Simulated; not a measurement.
# Si2Ni: relaxing cell and atoms, part 4 of 4

The task, for Si2Ni: 4 runs in a chain (relaxing cell and atoms).

DFT r2SCAN, scalar-relativistic, plane waves, PAW.

## 5. Relaxing cell and atoms

It takes the final geometry of step 2: the cell is strained.

input.yaml reads:

```yaml
crystal:
  lattice:
    - [5.466476097, 0.0, 0.0]
    - [0.0, 5.466476097, 0.0]
    - [0.0, 0.0, 5.3210624471]
  atoms:
    - { symbol: Ni, position: [0.0, 0.0, 0.0] }
    - { symbol: Ni, position: [0.0, 0.5, 0.5] }
    - { symbol: Ni, position: [0.5, 0.0, 0.5] }
    - { symbol: Ni, position: [0.5, 0.5, 0.0] }
    - { symbol: Si, position: [0.25, 0.25, 0.25] }
    - { symbol: Si, position: [0.75, 0.75, 0.75] }
    - { symbol: Si, position: [0.25, 0.75, 0.75] }
    - { symbol: Si, position: [0.75, 0.25, 0.25] }
    - { symbol: Si, position: [0.75, 0.25, 0.75] }
    - { symbol: Si, position: [0.25, 0.75, 0.25] }
    - { symbol: Si, position: [0.75, 0.75, 0.25] }
    - { symbol: Si, position: [0.25, 0.25, 0.75] }
scf:
  occupations: { method: methfessel_paxton, width: 0.1 }
output:
  forces: true
  stress: true
  eigenvalues: true
  write_density: true
  write_potential: true
  elf: true
  volumetric_format: npy
kpoints:
  mp_grid: { grid: [10, 10, 10] }
hamiltonian:
  xc: r2scan
relax:
  f_tol: 0.005
  adjacent_minimum: "off"
  cell: { stress_tol: 0.03, fix: [a, b, angles] }
```

Started as:

```console
> dft run input.yaml --threads 4 --pin off --max-ram 10240MiB --backend cpu --events-out ev --progress --plain --runs-dir out
```

Output:

```text
Warning: RAYON_NUM_THREADS=4 ignored (pool sized by the plan → 4); use --threads N
Engine: dft, aarch64-unknown-linux-gnu
Pseudopotentials: kind: paw
Pseudopotential: Ni, paw, valence charge 18, recommended cutoff 500 eV (meta_gga), Ni.paw
Pseudopotential: Si, paw, valence charge 4, recommended cutoff 500 eV (meta_gga), Si.paw
Functional definition: r2SCAN
  parameter k0 = 0.174
  parameter k1 = 0.065
  parameter a1 = 4.9479
  exchange = r2scan_x(k0 = k0, k1 = k1, a1 = a1)
  correlation = r2scan_c
Crystal: 12 atoms, lattice volume = 159.006 Å³
Basis set: ecut = 500 eV, 4003 PW (Γ), exchange–correlation on 160×160×160 points (64 copies of the dense FFT grid, shifted against one another)
Bands: 64, of which v1, the nominal top of the filled ones, is band 52 counted from 1 (51 counted from 0)
Symmetry: 64 space group operations
Space group: I4/mmm (ITA 139), of the structure as read, at distance tolerance 5.4e-5 Å
k-points: 126 of 1000
Non-local potential: Ni, projectors of the file, l = 0: 3, l = 1: 2, l = 2: 3, l = 3: 1
Non-local potential: Si, projectors of the file, l = 0: 2, l = 1: 2, l = 2: 2
PAW form: soft (Blöchl's): semilocal exchange-correlation on the pseudo side does not see the compensation charge
PAW frozen core: Ni, regenerated for the run's functional (the file was generated under x = pbe(κ = 0.804, μ = 0.2195149727645171), c = pbe(β = 0.06672455060314922))
PAW frozen core: Si, regenerated for the run's functional (the file was generated under x = pbe(κ = 0.804, μ = 0.2195149727645171), c = pbe(β = 0.06672455060314922))
PAW one-centre angular grid: Ni, 590 points (default); XC on 160 Gauss nodes
PAW one-centre angular grid: Si, 302 points (default); XC on 160 Gauss nodes
Initial density: superposition of atomic densities (neutral atoms: chi_scale 0, normalization atom), corrected by the library's trained network
Initial wavefunctions: pseudopotential atomic-orbital guess
Functional: x = r2scan, c = r2scan; τ floored in thin density (d = 2e-4 eV/Å³)
SCF iter   1: F=—  HF=-28497.605105 eV  |F-HF|=—  |Δ(HF+E_count)|=         —  Δρ=1.66e-2  dr2=4.42e-1  dr2_τ=2.73e-1  ethr=1.77e-3  ⟨swp⟩=8.3  Hψ=35288  notcnv=0  defer=12
preconditioner: auto → Kerker (q_TF=auto, 2.542 Å⁻¹)  [metal: Δε(μ)=0.004 eV  Ē_g=7.906 eV  σ=0.100 eV  W_gap=0.03  n_scr=32 (ndim 8)  ℏωp=25.0 eV  f_vac=0.000  D(μ)=2.56/eV (n_scr^D=18)]
SCF iter   2: F=—  HF=-28497.930998 eV  |F-HF|=—  |Δ(HF+E_count)|=   3.26e-1  S|Δr|=    0.00e0  Δρ=2.07e-2  dr2=3.73e-1  dr2_τ=2.56e-3  ethr=4.25e-4  ⟨swp⟩=2.1  Hψ=14829  notcnv=0  defer=572
SCF iter   3: F=—  HF=-28497.880056 eV  |F-HF|=—  |Δ(HF+E_count)|=   5.09e-2  S|Δr|=    0.00e0  Δρ=4.18e-3  dr2=3.46e-2  dr2_τ=1.53e-4  ethr=3.59e-4  ⟨swp⟩=2.0  Hψ=11357  notcnv=0  defer=572
SCF iter   4: F=—  HF=-28497.874498 eV  |F-HF|=—  |Δ(HF+E_count)|=   5.56e-3  S|Δr|=    0.00e0  Δρ=2.20e-3  dr2=4.65e-3  dr2_τ=3.57e-5  ethr=3.32e-5  ⟨swp⟩=2.5  Hψ=13223  notcnv=0  defer=572
SCF iter   5: F=—  HF=-28497.874723 eV  |F-HF|=—  |Δ(HF+E_count)|=   2.25e-4  S|Δr|=    0.00e0  Δρ=1.59e-3  dr2=2.76e-3  dr2_τ=4.81e-5  ethr=4.47e-6  ⟨swp⟩=2.3  Hψ=13748  notcnv=0  defer=572
SCF iter   6: F=—  HF=-28497.874487 eV  |F-HF|=—  |Δ(HF+E_count)|=   2.36e-4  S|Δr|=    0.00e0  Δρ=3.95e-4  dr2=1.43e-4  dr2_τ=9.40e-7  ethr=2.65e-6  ⟨swp⟩=2.0  Hψ=9828  notcnv=0  defer=572
SCF iter   7: F=—  HF=-28497.874512 eV  |F-HF|=—  |Δ(HF+E_count)|=   2.53e-5  S|Δr|=    0.00e0  Δρ=1.08e-4  dr2=1.59e-5  dr2_τ=1.08e-7  ethr=1.38e-7  ⟨swp⟩=2.5  Hψ=11680  notcnv=0  defer=572
SCF iter   8: F=—  HF=-28497.874511 eV  |F-HF|=—  |Δ(HF+E_count)|=   1.54e-6  S|Δr|=    0.00e0  Δρ=6.06e-5  dr2=4.76e-6  dr2_τ=2.62e-8  ethr=1.53e-8  ⟨swp⟩=2.8  Hψ=14028  notcnv=0  defer=572
SCF iter   9: F=-28497.874510 eV  HF=-28497.874510 eV  |F-HF|=6.25e-9  |Δ(HF+E_count)|=   4.09e-7  S|Δr|=    0.00e0  Δρ=5.74e-6  dr2=4.34e-8  dr2_τ=6.86e-10  ethr=9.62e-11  ⟨swp⟩=14.1  Hψ=65691  notcnv=0
SCF 1 converged in 9 iterations: F = -28497.874510 eV  dr2 = 4.34e-8
relax step   1: F+E_penalty+E_count = -28497.87451010 eV  Δ(F+E_penalty+E_count) = +0.000e0 eV  max|allowed force component| = 1.258e-17 eV/Å  Δτ_max = 0.0000 Å  P = -2.775 GPa  Ω = 159.006 Å³  fix = [a, b, alpha, beta, gamma]  reactions: a -3.328, b -3.328 GPa  (9 SCF iters, dr2 threshold 1.00e-7 eV, accepted)
[... 13 lines left out ...]
relax step   2: F+E_penalty+E_count = -28497.87966258 eV  Δ(F+E_penalty+E_count) = -5.152e-3 eV  max|allowed force component| = 9.686e-18 eV/Å  Δτ_max = 0.0000 Å  P = -2.174 GPa  Ω = 158.390 Å³  energy of the carried Pulay correction = +2.350e-4 eV  fix = [a, b, alpha, beta, gamma]  reactions: a -2.815, b -2.815 GPa  (6 SCF iters, dr2 threshold 1.20e-6 eV, accepted)
[... 11 lines left out ...]
relax step   3: F+E_penalty+E_count = -28497.88186744 eV  Δ(F+E_penalty+E_count) = -2.205e-3 eV  max|allowed force component| = 1.821e-17 eV/Å  Δτ_max = 0.0000 Å  P = -1.474 GPa  Ω = 157.683 Å³  energy of the carried Pulay correction = +5.059e-4 eV  fix = [a, b, alpha, beta, gamma]  reactions: a -2.219, b -2.219 GPa  (6 SCF iters, dr2 threshold 1.20e-6 eV, accepted)
[... 13 lines left out ...]
relax step   4: F+E_penalty+E_count = -28497.88138420 eV  Δ(F+E_penalty+E_count) = +4.832e-4 eV  max|allowed force component| = 3.744e-17 eV/Å  Δτ_max = 0.0000 Å  P = -1.474 GPa  Ω = 157.683 Å³  fix = [a, b, alpha, beta, gamma]  reactions: a -2.219, b -2.219 GPa  stress off target by 1.55e-2 GPa on what of the cell is left free  SCF on the basis re-selected at this cell (its energy is not comparable with the rows above)  (8 SCF iters)
basis re-selected at this cell: Δ(F+E_penalty+E_count) = +4.832e-4 eV, ΔP = -0.000 GPa vs the last step (what re-selecting the basis moved, of the pressure what is left beyond the Pulay correction that the steps carried, after the strain that the cell walked since its last selection, with what the two solves' SCF thresholds leave and, on support functions, any second-order correction that the steps lacked; it is no measure of the basis error at this ecutwfc). This SCF's stress stands 1.55e-2 GPa from its target on what of the cell is left free (relax.cell.stress_tol is 3.00e-2 GPa) and its largest allowed force component is 3.74e-17 eV/Å (relax.f_tol is 5.00e-3 eV/Å): within both
SCF converged after 8 iterations
Stability not checked: this state was not tested for a lower state beside it, because cold or Methfessel-Paxton smearing, or corrected tetrahedra, fill the levels in a way that the test cannot read (fill_not_monotonic; see scf.lower_state_search)
Free energy (F): -28497.881384 eV
Harris-Foulkes:  -28497.881384 eV  (|F-HF|=3.64e-12)
Internal energy: -28497.881942 eV  (E = F + TS)
E sigma→0 (E₀):  -28497.881524 eV
Entropy (-TS):   0.000558 eV (0.046 meV/atom)
Fermi energy:    13.342434 eV
--- Per-component energies (eV) ---
  E_band       = -1479.144266
  E_kinetic    = 1482.087006
  E_local      = -19637.542639  (includes V_loc(G=0)·N_el)
  E_nonlocal   = 2725.857131
  E_hartree    = 8512.131552
  E_xc         = -743.694090
  E_vxc        = -894.632147  (∫ρ·V_xc dr)
  E_paw        = -10715.814035  (= ΣΔE_a)
  E_vpaw       = -2233.318543  (= ΣTr[D̂ρ^β])
  E_aug_tail   = 0.001082  (compensation charges beyond the density's cutoff)
  E_vtau       = 54.140990  (kinetic-family band-sum trace: ∫τ·v_τ [+ j·A + Jᵃ·Aᵃ] dr)
  E_ewald      = -10119.096210
  E_core_change = -1.811738  (= ΣΔE_core)
  E_smearing   = 0.000558  (= −TS)
  E_closure    = 0.000000  (closes the sum)
  Σ components = -28497.881384   (vs F -28497.881384, Δ=0.00e0)
--- Forces (eV/Å), atoms counted from 1 ---
  atom   1  Ni    -0.00000000     0.00000000    -0.00000000
  atom   2  Ni    -0.00000000    -0.00000000     0.00000000
  atom   3  Ni     0.00000000     0.00000000     0.00000000
  atom   4  Ni     0.00000000     0.00000000    -0.00000000
  atom   5  Si    -0.00000000    -0.00000000     0.00000000
  atom   6  Si     0.00000000    -0.00000000    -0.00000000
  atom   7  Si    -0.00000000    -0.00000000     0.00000000
  atom   8  Si     0.00000000    -0.00000000     0.00000000
  atom   9  Si    -0.00000000     0.00000000     0.00000000
  atom  10  Si     0.00000000     0.00000000    -0.00000000
  atom  11  Si    -0.00000000     0.00000000     0.00000000
  atom  12  Si     0.00000000    -0.00000000    -0.00000000
  max |Σ_I F_I| component: 5.20e-18 eV/Å
--- Stress (GPa, compression-positive) ---
       -2.218777       0.000000       0.000000
        0.000000      -2.218777      -0.000000
        0.000000      -0.000000       0.015527
  P = ⅓ Tr σ = -1.4740 GPa (-14.740 kbar)
--- Band table (eV; the first three rows and the last of 126) ---
  k-point 0: bands = ["-95.0608", "-95.0607", "-95.0607", "-95.0607", "-53.9796", "-53.9789", "-53.9789", "-53.9784", "-53.9767", "-53.9767", "-53.9761", "-53.9761", "-53.9759", "-53.9759", "-53.9756", "-53.9756", "-1.3401", "2.7291", "2.7291", "3.2717", "4.7387", "4.7387", "4.7824", "5.3883", "5.8128", "5.8128", "7.7219", "7.8537", "7.8537", "8.2745", "8.2745", "8.2973", "8.2973", "8.6948", "8.6948", "9.4790", "9.4790", "9.5111", "9.5729", "9.5729", "9.5993", "9.5993", "9.6112", "9.6112", "9.6154", "9.7115", "9.9875", "10.0111", "10.0111", "12.8086", "13.0583", "13.0583", "13.3862", "14.6930", "14.7740", "14.9155", "14.9155", "15.2403", "15.2403", "15.4504", "15.4504", "15.8484", "18.0043", "18.0043"]
[... 3 lines left out ...]
--- Relaxed structure (3 steps of the walk, 3 accepted, 1 SCFs on fresh bases) ---
  F+E_penalty+E_count = -28497.88138420 eV   max|allowed force component| = 3.744e-17 eV/Å   (the final SCF, on the basis selected at the relaxed cell)
  cell:  # Å, volume = 157.6830 Å³
    - [5.466476097, 3.710671328094814e-128, 0.0]
    - [3.710671328094814e-128, 5.466476097, 1.4542111364916314e-130]
    - [0.0, 1.4155276875328908e-130, 5.276792277116149]
  atoms:
    - { symbol: Ni, position: [3.5696133811613686e-36, -2.2602175490255194e-36, -7.658333506443835e-38] }
    - { symbol: Ni, position: [1.4029010661865523e-35, 0.49999999999999994, 0.49999999999999994] }
    - { symbol: Ni, position: [0.49999999999999994, -4.324572275480287e-36, 0.49999999999999994] }
    - { symbol: Ni, position: [0.49999999999999994, 0.49999999999999994, -7.658333506443835e-38] }
    - { symbol: Si, position: [0.24999999999999997, 0.24999999999999997, 0.24999999999999997] }
    - { symbol: Si, position: [0.7499999999999999, 0.7499999999999999, 0.7499999999999999] }
    - { symbol: Si, position: [0.24999999999999997, 0.7499999999999999, 0.7499999999999999] }
    - { symbol: Si, position: [0.7499999999999999, 0.24999999999999997, 0.24999999999999997] }
    - { symbol: Si, position: [0.7499999999999999, 0.24999999999999997, 0.7499999999999999] }
    - { symbol: Si, position: [0.24999999999999997, 0.7499999999999999, 0.24999999999999997] }
    - { symbol: Si, position: [0.7499999999999999, 0.7499999999999999, 0.24999999999999997] }
    - { symbol: Si, position: [0.24999999999999997, 0.24999999999999997, 0.7499999999999999] }
```

It took 7.5 min on 4 threads of Arm Neoverse N1, shared host; peak memory 1.7 GiB.

Relaxation path:

```csv
step,E - E(step 1) (eV/cell),largest force component (eV/Å),pressure (GPa),volume (Å³)
1,0.0000,0.0000,-2.77,159.01
2,-0.0052,0.0000,-2.17,158.39
3,-0.0074,0.0000,-1.47,157.68
4,-0.0069,0.0000,-1.47,157.68
```

Step 1 is the start. Step 4 repeats the geometry before it on a plane-wave basis chosen anew for that cell, so its energy need not be comparable with the rows above.

|  | before | after | change |
| --- | --- | --- | --- |
| a (Å) | 5.466 | 5.466 | 0.0 % |
| b (Å) | 5.466 | 5.466 | 0.0 % |
| c (Å) | 5.321 | 5.277 | -0.8 % |
| volume (Å³/atom) | 13.25 | 13.14 | -0.8 % |
| shortest distance (Å) | 2.346 | 2.340 | -0.3 % |
| space group (0.01 Å) | I4/mmm | I4/mmm | same |

The run keeps the 64 symmetry operations of the start, so it could not have lowered the symmetry.

Density in a lattice plane of the grid's cell (edges 5.47 and 5.28 Å, at 0.250 of the third edge), which holds Si.

Values in e/Å³, 12 rows by 12 columns:
```
0.22 0.27 0.37 0.41 0.37 0.27 0.22 0.27 0.37 0.41 0.37 0.27
0.28 0.35 0.34 0.22 0.34 0.35 0.28 0.35 0.34 0.22 0.34 0.35
0.32 0.38 0.23 0.04 0.23 0.38 0.32 0.38 0.23 0.04 0.23 0.38
0.28 0.35 0.34 0.22 0.34 0.35 0.28 0.35 0.34 0.22 0.34 0.35
0.22 0.27 0.37 0.41 0.37 0.27 0.22 0.27 0.37 0.41 0.37 0.27
0.20 0.23 0.31 0.36 0.31 0.23 0.20 0.23 0.31 0.36 0.31 0.23
0.22 0.27 0.37 0.41 0.37 0.27 0.22 0.27 0.37 0.41 0.37 0.27
0.28 0.35 0.34 0.22 0.34 0.35 0.28 0.35 0.34 0.22 0.34 0.35
0.32 0.38 0.23 0.04 0.23 0.38 0.32 0.38 0.23 0.04 0.23 0.38
0.28 0.35 0.34 0.22 0.34 0.35 0.28 0.35 0.34 0.22 0.34 0.35
0.22 0.27 0.37 0.41 0.37 0.27 0.22 0.27 0.37 0.41 0.37 0.27
0.20 0.23 0.31 0.36 0.31 0.23 0.20 0.23 0.31 0.36 0.31 0.23
```
Columns run along the first of these edges and rows up along the second, over one cell in 12 and 12 even steps from the bottom left corner. Atoms in the plane (fractional): Si at (0.25, 0.25), Si at (0.75, 0.25), Si at (0.75, 0.75), Si at (0.25, 0.75).

ELF in the same plane.

Values, 12 rows by 12 columns:
```
0.36 0.51 0.67 0.68 0.67 0.51 0.36 0.51 0.67 0.68 0.67 0.51
0.55 0.65 0.45 0.29 0.45 0.65 0.55 0.65 0.45 0.29 0.45 0.65
0.63 0.66 0.28 0.57 0.28 0.66 0.63 0.66 0.28 0.57 0.28 0.66
0.55 0.65 0.45 0.25 0.45 0.65 0.55 0.65 0.45 0.25 0.45 0.65
0.36 0.51 0.67 0.69 0.67 0.51 0.36 0.51 0.67 0.69 0.67 0.51
0.27 0.39 0.61 0.70 0.61 0.39 0.27 0.39 0.61 0.70 0.61 0.39
0.36 0.51 0.67 0.69 0.67 0.51 0.36 0.51 0.67 0.69 0.67 0.51
0.55 0.65 0.45 0.25 0.45 0.65 0.55 0.65 0.45 0.25 0.45 0.65
0.63 0.66 0.28 0.57 0.28 0.66 0.63 0.66 0.28 0.57 0.28 0.66
0.55 0.65 0.45 0.29 0.45 0.65 0.55 0.65 0.45 0.29 0.45 0.65
0.36 0.51 0.67 0.68 0.67 0.51 0.36 0.51 0.67 0.68 0.67 0.51
0.26 0.39 0.60 0.70 0.60 0.39 0.26 0.39 0.60 0.70 0.60 0.39
```
Columns run along the first of these edges and rows up along the second, over one cell in 12 and 12 even steps from the bottom left corner. Atoms in the plane (fractional): Si at (0.25, 0.25), Si at (0.75, 0.25), Si at (0.75, 0.75), Si at (0.25, 0.75).

Both are smooth fields of the valence electrons: close to the nuclei they are not physical.

The highest ELF values outside the cores: 0.77 on the Si–Ni line, 0.9 Å from Si.

## 6. Results

This closing draws on all 4 parts.

| step | volume (Å³/atom) | pressure (GPa) | energy above the lowest (meV/atom) | gap on the mesh (eV) | time |
| --- | --- | --- | --- | --- | --- |
| 2 | 13.02 | 0.0 | 0.0 | 0.00 | 3.7 min |
| 3 | 13.05 | -0.4 | 0.2 | 0.00 | 6.5 min |
| 4 | 13.10 | -1.0 | 1.1 | 0.00 | 6.7 min |
| 5 | 13.14 | -1.5 | 2.6 | 0.00 | 7.5 min |

```
            quantity                                                                      value
relaxed cell, step 2  a = 5.386 Å, b = 5.386 Å, c = 5.386 Å, α = 90.00°, β = 90.00°, γ = 90.00°
```

What this shows: The final runs have no spin polarisation, so no magnetic state was tried and one may lie lower.
